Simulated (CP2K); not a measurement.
# CH4BFS (SMILES CSBF) at AM1, part 2 of 2

CP2K 2026.2. The steps go on from the part before.

## (3) The distorted shape at the same level

molecule.xyz reads:

```xyz
8

C     -0.503108     0.996588    -0.331034
S      0.976814     0.475600     0.397322
B      0.711597    -1.159850     0.542754
F      1.638997    -1.977465     1.019640
H     -0.471210     1.001195    -1.493434
H     -0.707278     2.085795    -0.225273
H     -1.407850     0.484240    -0.036666
H     -0.309559    -1.808368    -0.026489
```

job.inp reads:

```
&GLOBAL
 PROJECT_NAME job
 RUN_TYPE ENERGY
 PRINT_LEVEL MEDIUM
&END GLOBAL

&FORCE_EVAL
 METHOD QUICKSTEP
 &DFT
  &QS
   METHOD AM1
   EPS_DEFAULT 1.0E-10
   &SE
    &COULOMB
     CUTOFF [angstrom] 50
     RC_RANGE [angstrom] 0
    &END COULOMB
    &EXCHANGE
     CUTOFF [angstrom] 50
     RC_RANGE [angstrom] 0
    &END EXCHANGE
   &END SE
  &END QS
  &POISSON
   PERIODIC NONE
   POISSON_SOLVER ANALYTIC
  &END POISSON
  &SCF
   SCF_GUESS ATOMIC
   EPS_SCF 1.0E-07
   MAX_SCF 150
   ADDED_MOS 4
   &DIAGONALIZATION
    ALGORITHM STANDARD
   &END DIAGONALIZATION
   &MIXING
    METHOD DIRECT_P_MIXING
    ALPHA 0.4
   &END MIXING
  &END SCF
  &PRINT
   &MOMENTS
    PERIODIC F
    REFERENCE COM
    MAX_MOMENT 1
   &END MOMENTS
   &MO ON
    ENERGIES T
    OCCUPATION_NUMBERS T
    NDIGITS 6
    &EACH
     QS_SCF 0
    &END EACH
    ADD_LAST NUMERIC
   &END MO
   &HIRSHFELD OFF
   &END HIRSHFELD
  &END PRINT
 &END DFT
 &SUBSYS
  &CELL
   ABC 19 20.1 18.5
   PERIODIC NONE
  &END CELL
  &TOPOLOGY
   COORD_FILE_NAME molecule.xyz
   COORD_FILE_FORMAT XYZ
   &CENTER_COORDINATES
   &END CENTER_COORDINATES
  &END TOPOLOGY
 &END SUBSYS
&END FORCE_EVAL
```

The run is started by

```
$ OMP_NUM_THREADS=1 cp2k.psmp -i job.inp -o job.out
```

The log of the run:

```text
CP2K| version string:                                       CP2K version 2026.2
 CP2K| Input file name                                                   job.inp

 GLOBAL| Basis set file name                                           BASIS_SET
 GLOBAL| Potential file name                                           POTENTIAL
 GLOBAL| Coordinate file name                                       molecule.xyz
 GLOBAL| Method name                                                        CP2K
 GLOBAL| Project name                                                        job
 GLOBAL| Run type                                                         ENERGY
 GLOBAL| FFT library                                                       FFTW3
 GLOBAL| Diagonalization library                                       ScaLAPACK
 GLOBAL| Global print level                                               MEDIUM
 GLOBAL| Total number of message passing processes                             1
 GLOBAL| Number of threads for this process                                    1
 GLOBAL| CPU model name                                                  UNKNOWN

 CELL| Volume [angstrom^3]:                                          7065.150000
 CELL| Vector a [angstrom]:      19.000     0.000     0.000   |a| =    19.000000
 CELL| Vector b [angstrom]:       0.000    20.100     0.000   |b| =    20.100000
 CELL| Vector c [angstrom]:       0.000     0.000    18.500   |c| =    18.500000
 CELL| Angle (b,c), alpha [degree]:                                    90.000000
 CELL| Angle (a,c), beta  [degree]:                                    90.000000
 CELL| Angle (a,b), gamma [degree]:                                    90.000000
 CELL| Numerically orthorhombic:                                             YES
 CELL| Periodicity                                                          NONE

 GENERATE|  Preliminary Number of Bonds generated:                             0
 GENERATE|  Achieved consistency in connectivity generation.

                                   2008 - 2015

 SEMIEMPIRICAL|                             Coulomb Integral cutoff/taper values
 SEMIEMPIRICAL| Cutoff [a.u.]                                             94.486
 SEMIEMPIRICAL| Taper  [a.u.]                                             94.486
 SEMIEMPIRICAL| Range  [a.u.]                                              0.000

 SEMIEMPIRICAL|                            Exchange Integral cutoff/taper values
 SEMIEMPIRICAL| Cutoff [a.u.]                                             94.486
 SEMIEMPIRICAL| Taper  [a.u.]                                             94.486
 SEMIEMPIRICAL| Range  [a.u.]                                              0.000

 ATOMIC KIND INFORMATION

  1. Atomic kind: C                                     Number of atoms:       1

     Orbital Basis Set                                             Carbon_STO-6G

       Number of orbital shell sets:                                           2
       Number of orbital shells:                                               2
       Number of primitive Cartesian functions:                               12
       Number of Cartesian basis functions:                                    4
       Number of spherical basis functions:                                    4
       Norm type:                                                              2

     AE Potential information for                                         Carbon
       Gaussian exponent of the core charge distribution:               3.373250
       Electronic configuration (s p d ...):                       2   2   0   0

  2. Atomic kind: S                                     Number of atoms:       1

     Orbital Basis Set                                             Sulfur_STO-6G

       Number of orbital shell sets:                                           2
       Number of orbital shells:                                               2
       Number of primitive Cartesian functions:                               12
       Number of Cartesian basis functions:                                    4
       Number of spherical basis functions:                                    4
       Norm type:                                                              2

     AE Potential information for                                         Sulfur
       Gaussian exponent of the core charge distribution:               1.922338
       Electronic configuration (s p d ...):                       2   4   0   0

  3. Atomic kind: B                                     Number of atoms:       1

     Orbital Basis Set                                              Boron_STO-6G

       Number of orbital shell sets:                                           2
       Number of orbital shells:                                               2
       Number of primitive Cartesian functions:                               12
       Number of Cartesian basis functions:                                    4
       Number of spherical basis functions:                                    4
       Norm type:                                                              2

     AE Potential information for                                          Boron
       Gaussian exponent of the core charge distribution:               2.974420
       Electronic configuration (s p d ...):                       2   1   0   0

  4. Atomic kind: F                                     Number of atoms:       1

     Orbital Basis Set                                           Fluorine_STO-6G

       Number of orbital shell sets:                                           2
       Number of orbital shells:                                               2
       Number of primitive Cartesian functions:                               12
       Number of Cartesian basis functions:                                    4
       Number of spherical basis functions:                                    4
       Norm type:                                                              2

     AE Potential information for                                       Fluorine
       Gaussian exponent of the core charge distribution:               3.858025
       Electronic configuration (s p d ...):                       2   5   0   0

  5. Atomic kind: H                                     Number of atoms:       4

     Orbital Basis Set                                           Hydrogen_STO-6G

       Number of orbital shell sets:                                           1
       Number of orbital shells:                                               1
       Number of primitive Cartesian functions:                                6
       Number of Cartesian basis functions:                                    1
       Number of spherical basis functions:                                    1
       Norm type:                                                              2

     AE Potential information for                                       Hydrogen
       Gaussian exponent of the core charge distribution:              12.500000
       Electronic configuration (s p d ...):                       1   0   0   0

 MOLECULE KIND INFORMATION

 All atoms are their own molecule, skipping detailed information

 TOTAL NUMBERS AND MAXIMUM NUMBERS

  Total number of            - Atomic kinds:                                   5
                             - Atoms:                                          8
                             - Shell sets:                                    12
                             - Shells:                                        12
                             - Primitive Cartesian functions:                 72
                             - Cartesian basis functions:                     20
                             - Spherical basis functions:                     20

  Maximum angular momentum of the orbital basis functions:                     1

 MODULE QUICKSTEP: ATOMIC COORDINATES IN ANGSTROM

   Atom Kind Element         X             Y             Z       Z(eff)     Mass
      1    1 C     6      8.881319     10.992423      9.155863   4.0000  12.0107
      2    2 S    16     10.361241     10.471435      9.884219   6.0000  32.0650
      3    3 B     5     10.096024      8.835985     10.029651   3.0000  10.8110
      4    4 F     9     11.023424      8.018370     10.506537   7.0000  18.9984
      5    5 H     1      8.913217     10.997030      7.993463   1.0000   1.0079
      6    5 H     1      8.677149     12.081630      9.261624   1.0000   1.0079
      7    5 H     1      7.976577     10.480075      9.450231   1.0000   1.0079
      8    5 H     1      9.074868      8.187467      9.460408   1.0000   1.0079

 SCF PARAMETERS         Density guess:                                    ATOMIC
                        --------------------------------------------------------
                        max_scf:                                             150
                        max_scf_history:                                       0
                        max_diis:                                              4
                        --------------------------------------------------------
                        eps_scf:                                        1.00E-07
                        eps_scf_history:                                0.00E+00
                        eps_diis:                                       1.00E-01
                        eps_eigval:                                     1.00E-05
                        --------------------------------------------------------
                        level_shift [a.u.]:                             0.000000
                        added MOs                                         4    0
                        --------------------------------------------------------
                        Mixing method:                           DIRECT_P_MIXING
                        --------------------------------------------------------
                        No outer SCF

 PW_GRID| Information for grid number                                          1
 PW_GRID| Cutoff [a.u.]                                                      1.0
 PW_GRID| spherical cutoff:                                                   NO
 PW_GRID|   Bounds   1             -9       8                Points:          18
 PW_GRID|   Bounds   2             -9       8                Points:          18
 PW_GRID|   Bounds   3             -7       7                Points:          15
 PW_GRID| Volume element (a.u.^3)   9.810         Volume (a.u.^3)     47677.9961
 PW_GRID| Grid span                                                    FULLSPACE

 POISSON| Solver                                                        ANALYTIC
 POISSON| Periodicity                                                       NONE

 Extrapolation method: initial_guess

 Number of electrons:                                                         24
 Number of occupied orbitals:                                                 12
 Number of molecular orbitals:                                                16

 Number of orbital functions:                                                 20
 Number of independent orbital functions:                                     20

 SCF WAVEFUNCTION OPTIMIZATION

  Step     Update method      Time    Convergence         Total energy    Change
  ------------------------------------------------------------------------------
     1 P_Mix/Diag. 0.40E+00    0.0     0.85608835       -29.3127758574 -2.93E+01
     2 P_Mix/Diag. 0.40E+00    0.0     0.51734280       -30.9643624875 -1.65E+00
     3 P_Mix/Diag. 0.40E+00    0.0     0.31223462       -32.1673118047 -1.20E+00
     4 P_Mix/Diag. 0.40E+00    0.0     0.18854917       -32.9714214007 -8.04E-01
     5 P_Mix/Diag. 0.40E+00    0.0     0.11403125       -33.4863753180 -5.15E-01
     6 P_Mix/Diag. 0.40E+00    0.0     0.07604351       -33.8085807542 -3.22E-01
     7 DIIS/Diag.  0.91E-02    0.0     0.14391477       -34.0075681929 -1.99E-01
     8 P_Mix/Diag. 0.40E+00    0.0     0.00173063       -34.3204568065 -3.13E-01
     9 DIIS/Diag.  0.15E-03    0.0     0.00202756       -34.3204604421 -3.64E-06
    10 DIIS/Diag.  0.27E-03    0.0     0.00095902       -34.3204700247 -9.58E-06
    11 DIIS/Diag.  0.41E-03    0.0     0.00024889       -34.3204681349  1.89E-06
    12 DIIS/Diag.  0.35E-03    0.0     0.00026492       -34.3204683275 -1.93E-07
    13 DIIS/Diag.  0.40E-03    0.0     0.00272782       -34.3204674621  8.65E-07
    14 DIIS/Diag.  0.18E-04    0.0     0.00009555       -34.3204715867 -4.12E-06
    15 DIIS/Diag.  0.70E-05    0.0     0.00003477       -34.3204715944 -7.73E-09
    16 DIIS/Diag.  0.11E-05    0.0     0.00000476       -34.3204715955 -1.06E-09
    17 DIIS/Diag.  0.28E-06    0.0     0.00000140       -34.3204715955 -1.59E-11
    18 DIIS/Diag.  0.58E-07    0.0     0.00000036       -34.3204715955 -2.34E-12
    19 DIIS/Diag.  0.51E-07    0.0     0.00000009       -34.3204715955 -1.42E-14

  *** SCF run converged in    19 steps ***

  Core-core repulsion energy [eV]:                           1325.67375793119072
  Core Hamiltonian energy [eV]:                             -1500.83812084411034
  Two-electron integral energy [eV]:                        -1517.48632761890212
  Electronic energy [eV]:                                   -2259.58128465356140

  Total energy [eV]:                                         -933.90752672237079

  Atomic reference energy [eV]:                               930.17249234322992
  Heat of formation [kcal/mol]:                               -86.13194577818302

 MO| EIGENVALUES AND OCCUPATION NUMBERS
 MO|
 MO|  Index      Eigenvalue [a.u.]        Eigenvalue [eV]             Occupation
 MO|      1              -1.834951             -49.931560               2.000000
 MO|      2              -1.118269             -30.429656               2.000000
 MO|      3              -0.861583             -23.444858               2.000000
 MO|      4              -0.663385             -18.051627               2.000000
 MO|      5              -0.610418             -16.610308               2.000000
 MO|      6              -0.582313             -15.845554               2.000000
 MO|      7              -0.576149             -15.677799               2.000000
 MO|      8              -0.530306             -14.430368               2.000000
 MO|      9              -0.502320             -13.668823               2.000000
 MO|     10              -0.474618             -12.915003               2.000000
 MO|     11              -0.384426             -10.460767               2.000000
 MO|     12              -0.358149              -9.745734               2.000000
 MO|     13               0.007926               0.215688               0.000000
 MO|     14               0.035227               0.958576               0.000000
 MO|     15               0.054516               1.483459               0.000000
 MO|     16               0.119711               3.257509               0.000000
 MO| Sum:                                                              24.000000
 MO| E(Fermi):           -0.358149 a.u.         -9.745734 eV
 MO| Band gap:            0.366076 a.u.          9.961423 eV

 POPULATION ANALYSIS

  # Atom   Element   Kind        Atomic population                    Net charge
       1      C         1                 4.376661                     -0.376661
       2      S         2                 5.795192                      0.204808
       3      B         3                 3.006585                     -0.006585
       4      F         4                 7.133698                     -0.133698
       5      H         5                 0.901197                      0.098803
       6      H         5                 0.883699                      0.116301
       7      H         5                 0.886824                      0.113176
       8      H         5                 1.016143                     -0.016143
 # Total charge                          24.000000                     -0.000000

 SE_DIPOLE| Dipole type                                             non-periodic
 SE_DIPOLE| Moment [a.u.]           0.67052884      -0.43960562       0.32518074
 SE_DIPOLE| Moment [Debye]          1.70431415      -1.11736592       0.82652691
 SE_DIPOLE| Derivative [a.u.]       0.00000000       0.00000000       0.00000000

 ENERGY| Total FORCE_EVAL ( QS ) energy [hartree]            -34.320471595469982

 MEMORY| Estimated peak process memory [MiB]                                 138

 -------------------------------------------------------------------------------
 ----                             MULTIGRID INFO                            ----
 -------------------------------------------------------------------------------
 total grid count     :          2970              cutoff [a.u.]            1.00

 -------------------------------------------------------------------------------
 -                                                                             -
 -                                T I M I N G                                  -
 -                                                                             -
 -------------------------------------------------------------------------------
 SUBROUTINE                       CALLS  ASD         SELF TIME        TOTAL TIME
                                MAXIMUM       AVERAGE  MAXIMUM  AVERAGE  MAXIMUM
 CP2K                                 1  1.0    0.002    0.002    0.027    0.027
 qs_energies                          1  2.0    0.000    0.000    0.020    0.020
 scf_env_do_scf                       1  3.0    0.000    0.000    0.019    0.019
 scf_env_do_scf_inner_loop           19  4.0    0.001    0.001    0.019    0.019
 qs_scf_new_mos                      19  5.0    0.000    0.000    0.013    0.013
 calculate_dm_sparse                 19  6.0    0.000    0.000    0.008    0.008
 cp_dbcsr_plus_fm_fm_t               19  7.0    0.000    0.000    0.008    0.008
 dbcsr_multiply_generic              19  8.0    0.000    0.000    0.006    0.006
 qs_ks_update_qs_env                 19  5.0    0.000    0.000    0.004    0.004
 rebuild_ks_matrix                   19  6.0    0.000    0.000    0.004    0.004
 build_se_fock_matrix                19  7.0    0.000    0.000    0.004    0.004
 make_m2s                            38  9.0    0.000    0.000    0.003    0.003
 build_fock_matrix_coulomb           19  8.0    0.001    0.001    0.003    0.003
 qs_init_subsys                       1  2.0    0.000    0.000    0.003    0.003
 dbcsr_finalize                     336 10.2    0.001    0.001    0.002    0.002
 -------------------------------------------------------------------------------

 -------------------------------------------------------------------------------
```

Wall time 0.22 s (1 thread of Arm Neoverse V2, shared host).

## (4) Summary of results

The summary covers parts 1 to 2.

Level: AM1.

| quantity | value |
| --- | --- |
| first shape: total energy | -34.34115 Eh |
| first shape: dipole moment | 2.30 D |
| first shape: HOMO energy | -9.69 eV |
| first shape: LUMO energy | 0.26 eV |
| first shape: HOMO–LUMO gap | 9.95 eV |
| first shape: heat of formation | -99.1 kcal/mol |
| distorted shape: total energy | -34.32047 Eh |
| distorted shape: dipole moment | 2.20 D |
| distorted shape: HOMO energy | -9.75 eV |
| distorted shape: LUMO energy | 0.22 eV |
| distorted shape: HOMO–LUMO gap | 9.96 eV |
| distorted shape: heat of formation | -86.1 kcal/mol |
| energy change with the atoms displaced | 0.563 eV |

With the atoms displaced the energy rises by 0.56 eV (13.0 kcal/mol). The first shape isn't relaxed at this level, so the change isn't measured from a minimum.
